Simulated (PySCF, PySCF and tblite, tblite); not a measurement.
# C₄H₆NO₂−: conformers and averaged spectra

Aim: find the conformers of C₄H₆NO₂− (`[H]/N=C/[C@@H](C)C(=O)[O-]`), weigh them, and average their properties.

Programs: PySCF 2.14.0 with density-fitted response routines of our own, and tblite 0.8.0. All values are computed, except where a source is named. Atoms count from 0 throughout.

### Step 1. The molecule as given

13 atoms, charge -1, multiplicity 1; geometry from: MMFF94s geometry.

Bonds of the start (Å): C0–C1 1.53, C0–H7 1.09, C0–H8 1.10, C0–H9 1.10, C1–C2 1.52, C1–C4 1.53, C1–H10 1.09, C2–H11 1.10, C2–N3 1.28, C4–O5 1.26, C4–O6 1.28, N3–H12 1.02.

### Step 2. GFN2-xTB relaxation, conformer 1

The job: settings as JSON, then the geometry in Å.

```
{"job": {"xc": "GFN2-xTB", "basis": "xTB", "kind": "relax"}, "charge": -1, "multiplicity": 1}
C     -0.773600    -1.227300     0.059200
C     -0.233700     0.115000    -0.423600
C      1.200300     0.327200     0.041900
N      2.043400    -0.629000     0.190400
C     -1.048900     1.325700     0.042700
O     -1.984900     1.118200     0.856400
O     -0.681900     2.427400    -0.488100
H     -0.214100    -2.054700    -0.368200
H     -1.825800    -1.345800    -0.232200
H     -0.728100    -1.319000     1.154900
H     -0.223900     0.119900    -1.513000
H      1.530900     1.369400     0.171700
H      2.936100    -0.226500     0.490300
```

Launch:

```sh
> OMP_NUM_THREADS=1 python ens_run.py task.json out
```

This one command runs the whole study; its stages follow in the order run.

Log:

```text
step      E/eV     max force
  0    -622.42766    2.551
  1    -622.56977    0.902
  2    -622.59607    0.567
  3    -622.61436    0.446
  4    -622.62979    0.394
  5    -622.64230    0.411
  6    -622.64853    0.274
  7    -622.65306    0.249
  8    -622.65802    0.216
  9    -622.66208    0.201
 10    -622.66750    0.281
 11    -622.67502    0.350
 12    -622.68756    0.395
 13    -622.70225    0.452
 14    -622.71736    0.352
 15    -622.73090    0.266
 16    -622.74066    0.354
 17    -622.75326    0.457
 18    -622.76344    0.454
 19    -622.77452    0.224
 20    -622.78037    0.218
 21    -622.78495    0.164
 22    -622.78798    0.178
 23    -622.79040    0.127
 24    -622.79147    0.085
 25    -622.79215    0.084
 26    -622.79288    0.122
 27    -622.79391    0.106
 28    -622.79527    0.121
 29    -622.79663    0.109
 30    -622.79825    0.092
 31    -622.79963    0.081
 32    -622.80069    0.086
 33    -622.80160    0.084
 34    -622.80255    0.081
 35    -622.80350    0.089
 36    -622.80420    0.074
 37    -622.80467    0.048
 38    -622.80504    0.054
 39    -622.80540    0.061
 40    -622.80578    0.068
 41    -622.80618    0.076
 42    -622.80656    0.053
 43    -622.80689    0.041
 44    -622.80717    0.049
 45    -622.80751    0.086
 46    -622.80802    0.115
 47    -622.80875    0.114
 48    -622.80957    0.083
 49    -622.81029    0.070
 50    -622.81086    0.058
 51    -622.81135    0.083
 52    -622.81185    0.075
 53    -622.81225    0.088
 54    -622.81238    0.089
 55    -622.81268    0.038
 56    -622.81268    0.038
 57    -622.81278    0.031
 58    -622.81315    0.041
 59    -622.81331    0.061
 60    -622.81353    0.047
 61    -622.81374    0.046
 62    -622.81398    0.050
 63    -622.81420    0.054
 64    -622.81442    0.054
 65    -622.81457    0.033
 66    -622.81467    0.019
 67    -622.81472    0.020
 68    -622.81479    0.017
 69    -622.81483    0.017
 70    -622.81487    0.017
 71    -622.81490    0.019
 72    -622.81494    0.017
 73    -622.81498    0.015
 74    -622.81501    0.015
 75    -622.81506    0.019
 76    -622.81511    0.021
 77    -622.81519    0.023
 78    -622.81526    0.019
 79    -622.81532    0.018
 80    -622.81537    0.020
 81    -622.81541    0.018
 82    -622.81545    0.020
 83    -622.81548    0.016
 84    -622.81551    0.013
 85    -622.81552    0.008
 86    -622.81554    0.009
 87    -622.81555    0.010
 88    -622.81557    0.011
 89    -622.81559    0.012
 90    -622.81561    0.013
 91    -622.81564    0.011
 92    -622.81566    0.017
 93    -622.81570    0.019
 94    -622.81574    0.020
 95    -622.81577    0.019
 96    -622.81580    0.013
 97    -622.81582    0.013
 98    -622.81583    0.009
 99    -622.81584    0.007
100    -622.81584    0.007
101    -622.81585    0.007
102    -622.81586    0.007
103    -622.81586    0.007
104    -622.81587    0.007
105    -622.81588    0.010
106    -622.81589    0.010
107    -622.81591    0.012
108    -622.81592    0.012
109    -622.81594    0.013
110    -622.81596    0.017
111    -622.81597    0.013
112    -622.81598    0.006
113    -622.81599    0.005
114    -622.81599    0.005
115    -622.81599    0.005
116    -622.81599    0.004
```

The energy fell by 0.388 eV, and the atoms moved 0.34 Å (root mean square).

**GFN2-xTB relaxation, conformer 2**

The job: settings as JSON, then the geometry in Å.

```
{"job": {"xc": "GFN2-xTB", "basis": "xTB", "kind": "relax"}, "charge": -1, "multiplicity": 1}
C     -0.467700    -1.284600    -0.483500
C     -0.210200     0.217700    -0.396900
C      1.055800     0.437500     0.414400
N      2.226500     0.194500    -0.075600
C     -1.332000     1.012200     0.284400
O     -2.325200     0.353800     0.698900
O     -1.127700     2.264600     0.339300
H     -0.579400    -1.729900     0.513800
H      0.352100    -1.801600    -0.986800
H     -1.397400    -1.480800    -1.043500
H     -0.051000     0.607300    -1.399400
H      0.937600     0.793900     1.453300
H      2.914200     0.415800     0.663800
```

Log:

```text
step      E/eV     max force
  0    -622.34196    2.159
  1    -622.46587    1.519
  2    -622.49130    0.549
  3    -622.50310    0.331
  4    -622.51364    0.294
  5    -622.52295    0.322
  6    -622.52644    0.247
  7    -622.52797    0.161
  8    -622.52905    0.099
  9    -622.53065    0.132
 10    -622.53180    0.121
 11    -622.53382    0.131
 12    -622.53610    0.142
 13    -622.53926    0.177
 14    -622.54301    0.176
 15    -622.54764    0.202
 16    -622.55326    0.282
 17    -622.56030    0.290
 18    -622.56875    0.317
 19    -622.57884    0.301
 20    -622.59048    0.302
 21    -622.60379    0.288
 22    -622.61604    0.535
 23    -622.59432    1.073
 24    -622.63480    0.459
 25    -622.64231    0.215
 26    -622.65028    0.202
 27    -622.66243    0.481
 28    -622.66789    0.191
 29    -622.67267    0.176
 30    -622.68175    0.207
 31    -622.68723    0.228
 32    -622.69398    0.235
 33    -622.70221    0.192
 34    -622.70932    0.212
 35    -622.71694    0.281
 36    -622.72299    0.394
 37    -622.72783    0.233
 38    -622.73145    0.191
 39    -622.73664    0.169
 40    -622.74074    0.184
 41    -622.74411    0.126
 42    -622.74556    0.105
 43    -622.74653    0.103
 44    -622.74788    0.146
 45    -622.74968    0.173
 46    -622.75142    0.125
 47    -622.75288    0.110
 48    -622.75430    0.140
 49    -622.75582    0.122
 50    -622.75720    0.119
 51    -622.75813    0.077
 52    -622.75878    0.072
 53    -622.75959    0.084
 54    -622.76076    0.110
 55    -622.76205    0.094
 56    -622.76309    0.105
 57    -622.76395    0.090
 58    -622.76496    0.111
 59    -622.76662    0.151
 60    -622.76899    0.169
 61    -622.77204    0.192
 62    -622.77336    0.418
 63    -622.77847    0.154
 64    -622.78234    0.170
 65    -622.78700    0.436
 66    -622.79117    0.234
 67    -622.79420    0.142
 68    -622.79722    0.362
 69    -622.80004    0.268
 70    -622.80522    0.341
 71    -622.80872    0.111
 72    -622.80936    0.370
 73    -622.81087    0.145
 74    -622.81222    0.112
 75    -622.81425    0.108
 76    -622.81565    0.224
 77    -622.81676    0.113
 78    -622.81826    0.075
 79    -622.81906    0.069
 80    -622.81956    0.093
 81    -622.81980    0.039
 82    -622.81980    0.039
 83    -622.81992    0.034
 84    -622.82020    0.047
 85    -622.82032    0.058
 86    -622.82044    0.036
 87    -622.82059    0.035
 88    -622.82070    0.034
 89    -622.82083    0.028
 90    -622.82099    0.031
 91    -622.82119    0.042
 92    -622.82146    0.053
 93    -622.82175    0.053
 94    -622.82204    0.042
 95    -622.82228    0.037
 96    -622.82246    0.031
 97    -622.82257    0.028
 98    -622.82265    0.023
 99    -622.82272    0.030
100    -622.82279    0.026
101    -622.82285    0.022
102    -622.82292    0.021
103    -622.82300    0.029
104    -622.82313    0.038
105    -622.82327    0.034
106    -622.82339    0.026
107    -622.82348    0.030
108    -622.82356    0.029
109    -622.82365    0.032
110    -622.82371    0.019
111    -622.82375    0.017
112    -622.82377    0.012
113    -622.82379    0.012
114    -622.82380    0.009
115    -622.82382    0.010
116    -622.82383    0.008
117    -622.82383    0.008
118    -622.82384    0.007
119    -622.82384    0.006
120    -622.82385    0.007
121    -622.82386    0.008
122    -622.82386    0.007
123    -622.82387    0.006
124    -622.82387    0.007
125    -622.82388    0.008
126    -622.82389    0.009
127    -622.82389    0.007
128    -622.82390    0.006
129    -622.82390    0.005
130    -622.82390    0.002
```

Gain 0.482 eV; displacement 0.57 Å root mean square.

### Step 3. Shieldings, conformer 1: wB97X-D/pcSseg-1 in cyclohexane

The job: settings as JSON, then the geometry in Å.

```
{"job": {"xc": "wB97X-D", "basis": "pcSseg-1", "solvent": "cyclohexane", "kind": "nmr", "pop": true}, "charge": -1, "multiplicity": 1}
C     -0.763395    -1.258049    -0.050498
C     -0.183227     0.068246    -0.500293
C      1.204571     0.279292    -0.125838
N      1.838221    -0.473138     0.684962
C     -0.994578     1.351548     0.200221
O     -1.656993     1.058866     1.182460
O     -0.820472     2.407767    -0.395638
H     -0.222439    -2.091081    -0.502420
H     -1.816692    -1.322107    -0.319343
H     -0.674829    -1.330009     1.029250
H     -0.332814     0.249381    -1.568375
H      1.642852     1.194125    -0.560950
H      2.775407    -0.134354     0.908735
```

Log:

```text
coarse grid: 11304 points
cycle   1  E = -360.8559610194  dE =  1.104e+00  |g| = 1.165e+00  |ddm| = 3.211e+00
cycle   2  E = -360.7530120752  dE =  1.029e-01  |g| = 1.462e+00  |ddm| = 1.890e+00
cycle   3  E = -361.1099664345  dE = -3.570e-01  |g| = 8.816e-02  |ddm| = 1.009e+00
cycle   4  E = -361.1115509484  dE = -1.585e-03  |g| = 4.268e-02  |ddm| = 9.354e-02
cycle   5  E = -361.1119400316  dE = -3.891e-04  |g| = 1.461e-02  |ddm| = 4.540e-02
cycle   6  E = -361.1119786755  dE = -3.864e-05  |g| = 5.444e-03  |ddm| = 1.373e-02
cycle   7  E = -361.1119852553  dE = -6.580e-06  |g| = 1.652e-03  |ddm| = 5.906e-03
final grid: 110472 points
cycle   8  E = -361.1736307440  dE = -1.801e-04  |g| = 5.916e-03  |ddm| = 3.757e-02
cycle   9  E = -361.1736323495  dE = -1.606e-06  |g| = 6.213e-03  |ddm| = 1.094e-02
cycle  10  E = -361.1736396585  dE = -7.309e-06  |g| = 9.674e-04  |ddm| = 4.504e-03
cycle  11  E = -361.1736398305  dE = -1.720e-07  |g| = 5.958e-04  |ddm| = 1.372e-03
cycle  12  E = -361.1736399082  dE = -7.770e-08  |g| = 1.302e-04  |ddm| = 6.089e-04
cycle  13  E = -361.1736399122  dE = -4.016e-09  |g| = 5.951e-05  |ddm| = 1.682e-04
cycle  14  E = -361.1736399135  dE = -1.286e-09  |g| = 1.342e-05  |ddm| = 9.812e-05
cycle  15  E = -361.1736399136  dE = -1.419e-10  |g| = 5.686e-06  |ddm| = 3.889e-05
converged SCF energy = -361.1736399136

GIAO shielding tensors (ppm)
atom      isotropic    diamagn.    paramagn.     s11        s22        s33       span
  0 C      172.162     246.772     -74.610    162.391    173.148    180.948     18.557
  1 C      123.788     252.020    -128.232     96.848    121.323    153.193     56.345
  2 C       -1.733     251.360    -253.093   -107.778    -24.196    126.776    234.554
  3 N      -45.185     322.272    -367.457   -333.222    -41.521    239.189    572.411
  4 C       20.503     246.332    -225.829    -69.486     47.341     83.655    153.142
  5 O       30.282     406.874    -376.592   -154.810      6.355    239.301    394.111
  6 O       10.513     408.089    -397.576   -172.137      1.293    202.384    374.521
  7 H       31.271      30.737       0.534     27.346     28.633     37.833     10.487
  8 H       31.100      30.744       0.356     27.187     29.408     36.704      9.517
  9 H       30.068      31.291      -1.223     27.558     27.796     34.848      7.290
 10 H       28.932      33.561      -4.630     25.798     29.511     31.486      5.688
 11 H       23.088      31.468      -8.380     20.914     22.559     25.791      4.877
 12 H       22.731      30.481      -7.751     17.689     24.929     25.574      7.885
```

Wall time 20 s (1 thread of Arm Neoverse V1, shared host); peak memory 0.76 GiB.

In short: HOMO -5.59 eV, LUMO 4.10 eV.

### Step 4. Single-point energy, conformer 1: B3LYP/def2-SVP in cyclohexane

Changed since step 3:

```diff
@@ -1,2 +1,2 @@
-{"job": {"xc": "wB97X-D", "basis": "pcSseg-1", "solvent": "cyclohexane", "kind": "nmr", "pop": true}, "charge": -1, "multiplicity": 1}
+{"job": {"xc": "B3LYP", "basis": "def2-SVP", "solvent": "cyclohexane", "kind": "sp"}, "charge": -1, "multiplicity": 1}
 C     -0.763395    -1.258049    -0.050498
```

Log:

```text
coarse grid: 11304 points
cycle   1  E = -360.7106374305  dE =  9.339e-01  |g| = 1.167e+00  |ddm| = 4.003e+00
cycle   2  E = -360.2645719359  dE =  4.461e-01  |g| = 1.923e+00  |ddm| = 4.225e+00
cycle   3  E = -360.9659008726  dE = -7.013e-01  |g| = 2.128e-01  |ddm| = 2.949e+00
cycle   4  E = -360.9758448097  dE = -9.944e-03  |g| = 8.448e-02  |ddm| = 3.224e-01
cycle   5  E = -360.9770139209  dE = -1.169e-03  |g| = 4.548e-02  |ddm| = 1.150e-01
cycle   6  E = -360.9774189474  dE = -4.050e-04  |g| = 8.043e-03  |ddm| = 5.064e-02
cycle   7  E = -360.9774305172  dE = -1.157e-05  |g| = 3.419e-03  |ddm| = 1.083e-02
cycle   8  E = -360.9774328180  dE = -2.301e-06  |g| = 1.087e-03  |ddm| = 4.427e-03
final grid: 110472 points
cycle   9  E = -361.0492934301  dE = -2.818e-05  |g| = 6.534e-03  |ddm| = 2.758e-02
cycle  10  E = -361.0492789802  dE =  1.445e-05  |g| = 1.044e-02  |ddm| = 1.852e-02
cycle  11  E = -361.0493031672  dE = -2.419e-05  |g| = 1.120e-03  |ddm| = 1.214e-02
cycle  12  E = -361.0493034514  dE = -2.842e-07  |g| = 2.509e-04  |ddm| = 1.318e-03
cycle  13  E = -361.0493034615  dE = -1.007e-08  |g| = 1.398e-04  |ddm| = 3.907e-04
cycle  14  E = -361.0493034651  dE = -3.624e-09  |g| = 3.009e-05  |ddm| = 1.577e-04
cycle  15  E = -361.0493034652  dE = -1.418e-10  |g| = 1.432e-05  |ddm| = 3.807e-05
converged SCF energy = -361.0493034652
```

It took 6.3 s on 1 thread of Arm Neoverse V1, shared host; peak memory 0.59 GiB.

In short: HOMO -3.13 eV, LUMO 2.38 eV.

### Step 5. Shieldings, conformer 2: wB97X-D/pcSseg-1 in cyclohexane

The job: settings as JSON, then the geometry in Å.

```
{"job": {"xc": "wB97X-D", "basis": "pcSseg-1", "solvent": "cyclohexane", "kind": "nmr", "pop": false}, "charge": -1, "multiplicity": 1}
C     -0.619739    -1.291253    -0.520361
C     -0.036294     0.112150    -0.447115
C      1.125086     0.226834     0.416032
N      2.161591     0.899992     0.104893
C     -1.204246     1.060818     0.268289
O     -1.618515     0.624483     1.334757
O     -1.503710     2.045422    -0.391202
H     -0.923817    -1.606862     0.476736
H      0.106348    -2.007034    -0.915863
H     -1.499439    -1.298511    -1.163149
H      0.156651     0.536851    -1.433445
H      1.002056    -0.266709     1.395223
H      2.849638     0.964306     0.857476
```

Log:

```text
coarse grid: 11304 points
cycle   1  E = -360.8556322218  dE =  1.099e+00  |g| = 1.160e+00  |ddm| = 3.179e+00
cycle   2  E = -360.7555577509  dE =  1.001e-01  |g| = 1.453e+00  |ddm| = 1.858e+00
cycle   3  E = -361.1069542435  dE = -3.514e-01  |g| = 8.750e-02  |ddm| = 9.968e-01
cycle   4  E = -361.1085508508  dE = -1.597e-03  |g| = 4.170e-02  |ddm| = 9.529e-02
cycle   5  E = -361.1089288984  dE = -3.780e-04  |g| = 1.477e-02  |ddm| = 4.594e-02
cycle   6  E = -361.1089701921  dE = -4.129e-05  |g| = 5.332e-03  |ddm| = 1.336e-02
cycle   7  E = -361.1089766069  dE = -6.415e-06  |g| = 1.677e-03  |ddm| = 5.861e-03
final grid: 110472 points
cycle   8  E = -361.1709818804  dE = -1.519e-04  |g| = 5.834e-03  |ddm| = 3.749e-02
cycle   9  E = -361.1709822591  dE = -3.788e-07  |g| = 6.475e-03  |ddm| = 9.979e-03
cycle  10  E = -361.1709900138  dE = -7.755e-06  |g| = 9.681e-04  |ddm| = 4.311e-03
cycle  11  E = -361.1709901685  dE = -1.547e-07  |g| = 5.339e-04  |ddm| = 1.234e-03
cycle  12  E = -361.1709902296  dE = -6.108e-08  |g| = 1.113e-04  |ddm| = 5.910e-04
cycle  13  E = -361.1709902323  dE = -2.662e-09  |g| = 4.442e-05  |ddm| = 1.377e-04
cycle  14  E = -361.1709902329  dE = -6.360e-10  |g| = 8.320e-06  |ddm| = 8.597e-05
converged SCF energy = -361.1709902329

GIAO shielding tensors (ppm)
atom      isotropic    diamagn.    paramagn.     s11        s22        s33       span
  0 C      167.509     247.382     -79.873    154.620    164.094    183.813     29.193
  1 C      121.532     249.384    -127.852     87.402    133.055    144.140     56.739
  2 C       -3.612     252.413    -256.025   -108.272    -19.731    117.168    225.440
  3 N      -49.449     320.415    -369.865   -333.092    -38.890    223.635    556.728
  4 C       17.782     246.100    -228.318    -69.578     47.872     75.052    144.630
  5 O       38.612     408.973    -370.361   -131.835      5.127    242.545    374.380
  6 O        7.099     405.695    -398.596   -151.156      3.527    168.925    320.082
  7 H       29.830      31.055      -1.225     26.224     29.245     34.019      7.795
  8 H       31.006      30.491       0.515     27.108     28.646     37.264     10.156
  9 H       30.548      30.440       0.107     27.006     28.650     35.987      8.981
 10 H       29.301      34.110      -4.809     27.617     28.885     31.402      3.785
 11 H       23.594      32.088      -8.494     21.368     22.540     26.873      5.505
 12 H       22.687      30.836      -8.149     17.171     25.257     25.633      8.462
```

Run time: 18 s. Hardware: 1 thread of Arm Neoverse V1, shared host; peak memory 0.78 GiB.

This run: HOMO -5.50 eV, LUMO 3.98 eV.

### Step 6. Single-point energy, conformer 2: B3LYP/def2-SVP in cyclohexane

Changed since step 5:

```diff
@@ -1,2 +1,2 @@
-{"job": {"xc": "wB97X-D", "basis": "pcSseg-1", "solvent": "cyclohexane", "kind": "nmr", "pop": false}, "charge": -1, "multiplicity": 1}
+{"job": {"xc": "B3LYP", "basis": "def2-SVP", "solvent": "cyclohexane", "kind": "sp"}, "charge": -1, "multiplicity": 1}
 C     -0.619739    -1.291253    -0.520361
```

Log:

```text
coarse grid: 11304 points
cycle   1  E = -360.7109056670  dE =  9.283e-01  |g| = 1.160e+00  |ddm| = 3.932e+00
cycle   2  E = -360.2687069016  dE =  4.422e-01  |g| = 1.913e+00  |ddm| = 4.337e+00
cycle   3  E = -360.9617991076  dE = -6.931e-01  |g| = 2.174e-01  |ddm| = 3.128e+00
cycle   4  E = -360.9724026629  dE = -1.060e-02  |g| = 8.315e-02  |ddm| = 3.273e-01
cycle   5  E = -360.9734561949  dE = -1.054e-03  |g| = 4.980e-02  |ddm| = 1.172e-01
cycle   6  E = -360.9739442066  dE = -4.880e-04  |g| = 7.406e-03  |ddm| = 5.502e-02
cycle   7  E = -360.9739534804  dE = -9.274e-06  |g| = 3.433e-03  |ddm| = 9.778e-03
cycle   8  E = -360.9739558500  dE = -2.370e-06  |g| = 1.122e-03  |ddm| = 4.099e-03
final grid: 110472 points
cycle   9  E = -361.0463961472  dE = -2.670e-05  |g| = 6.420e-03  |ddm| = 2.662e-02
cycle  10  E = -361.0463826256  dE =  1.352e-05  |g| = 1.019e-02  |ddm| = 1.769e-02
cycle  11  E = -361.0464054536  dE = -2.283e-05  |g| = 1.141e-03  |ddm| = 1.132e-02
cycle  12  E = -361.0464057558  dE = -3.022e-07  |g| = 2.433e-04  |ddm| = 1.272e-03
cycle  13  E = -361.0464057663  dE = -1.057e-08  |g| = 1.237e-04  |ddm| = 3.783e-04
cycle  14  E = -361.0464057692  dE = -2.872e-09  |g| = 2.406e-05  |ddm| = 1.255e-04
cycle  15  E = -361.0464057693  dE = -1.226e-10  |g| = 5.502e-06  |ddm| = 2.875e-05
converged SCF energy = -361.0464057693
```

Run time: 6.3 s. Hardware: 1 thread of Arm Neoverse V1, shared host; peak memory 0.58 GiB.

Key values: HOMO -3.04 eV, LUMO 2.28 eV.

### Step 7. Couplings, conformer 1: B3LYP/6-31G*+pcJ-1

The job: settings as JSON, then the geometry in Å.

```
{"job": {"xc": "B3LYP", "basis": {"default": "6-31G*", "H": "pcJ-1"}, "nuclei": ["H", "F", "P", "Si", "B"], "kind": "j"}, "charge": -1, "multiplicity": 1}
C     -0.763395    -1.258049    -0.050498
C     -0.183227     0.068246    -0.500293
C      1.204571     0.279292    -0.125838
N      1.838221    -0.473138     0.684962
C     -0.994578     1.351548     0.200221
O     -1.656993     1.058866     1.182460
O     -0.820472     2.407767    -0.395638
H     -0.222439    -2.091081    -0.502420
H     -1.816692    -1.322107    -0.319343
H     -0.674829    -1.330009     1.029250
H     -0.332814     0.249381    -1.568375
H      1.642852     1.194125    -0.560950
H      2.775407    -0.134354     0.908735
```

Log:

```text
coarse grid: 11304 points
cycle   1  E = -361.0456315115  dE =  1.050e+00  |g| = 1.184e+00  |ddm| = 3.469e+00
cycle   2  E = -360.4539171723  dE =  5.917e-01  |g| = 2.077e+00  |ddm| = 3.488e+00
cycle   3  E = -361.3084373773  dE = -8.545e-01  |g| = 2.709e-01  |ddm| = 2.654e+00
cycle   4  E = -361.3242308605  dE = -1.579e-02  |g| = 1.175e-01  |ddm| = 3.916e-01
cycle   5  E = -361.3262789393  dE = -2.048e-03  |g| = 6.718e-02  |ddm| = 1.307e-01
cycle   6  E = -361.3271639271  dE = -8.850e-04  |g| = 1.068e-02  |ddm| = 6.408e-02
cycle   7  E = -361.3271882354  dE = -2.431e-05  |g| = 2.632e-03  |ddm| = 1.246e-02
cycle   8  E = -361.3271898877  dE = -1.652e-06  |g| = 6.459e-04  |ddm| = 3.541e-03
final grid: 110472 points
cycle   9  E = -361.2683095117  dE = -2.706e-05  |g| = 6.205e-03  |ddm| = 2.196e-02
cycle  10  E = -361.2682993923  dE =  1.012e-05  |g| = 9.114e-03  |ddm| = 1.431e-02
cycle  11  E = -361.2683186253  dE = -1.923e-05  |g| = 1.309e-03  |ddm| = 9.376e-03
cycle  12  E = -361.2683189796  dE = -3.542e-07  |g| = 2.762e-04  |ddm| = 1.328e-03
cycle  13  E = -361.2683189905  dE = -1.096e-08  |g| = 1.753e-04  |ddm| = 3.744e-04
cycle  14  E = -361.2683189963  dE = -5.819e-09  |g| = 4.499e-05  |ddm| = 1.737e-04
cycle  15  E = -361.2683189967  dE = -3.763e-10  |g| = 1.516e-05  |ddm| = 4.803e-05
converged SCF energy = -361.2683189967

Indirect spin-spin couplings (Hz)
  i      j    bonds     total        FC       PSO       DSO        SD
  7 H    8 H    2    -10.010    -9.606     2.084    -2.488         -
  7 H    9 H    2    -12.999   -12.663     1.925    -2.260         -
  7 H   10 H    3      2.031     2.133     0.379    -0.481         -
  7 H   11 H    4     -1.137    -0.636     0.962    -1.464         -
  7 H   12 H    5     -0.487     0.029     0.924    -1.440         -
  8 H    9 H    2    -13.525   -13.185     1.887    -2.227         -
  8 H   10 H    3      4.298     4.257     0.157    -0.116         -
  8 H   12 H    5     -0.685    -0.074     1.251    -1.862         -
  9 H   10 H    3     12.950    13.760     1.815    -2.625         -
  9 H   11 H    4     -1.278    -0.674     1.059    -1.662         -
  9 H   12 H    5     -0.367     0.111     0.885    -1.363         -
 10 H   11 H    3      3.873     3.682    -0.042     0.233         -
 10 H   12 H    4     -2.084    -1.336     1.233    -1.981         -
 11 H   12 H    3     17.999    18.639    -0.243    -0.396         -
```

It took 14 s on 1 thread of Arm Neoverse V1, shared host; peak memory 0.81 GiB.

Key values: HOMO -0.68 eV, LUMO 4.61 eV.

(Part 1 of 2 ends here.)
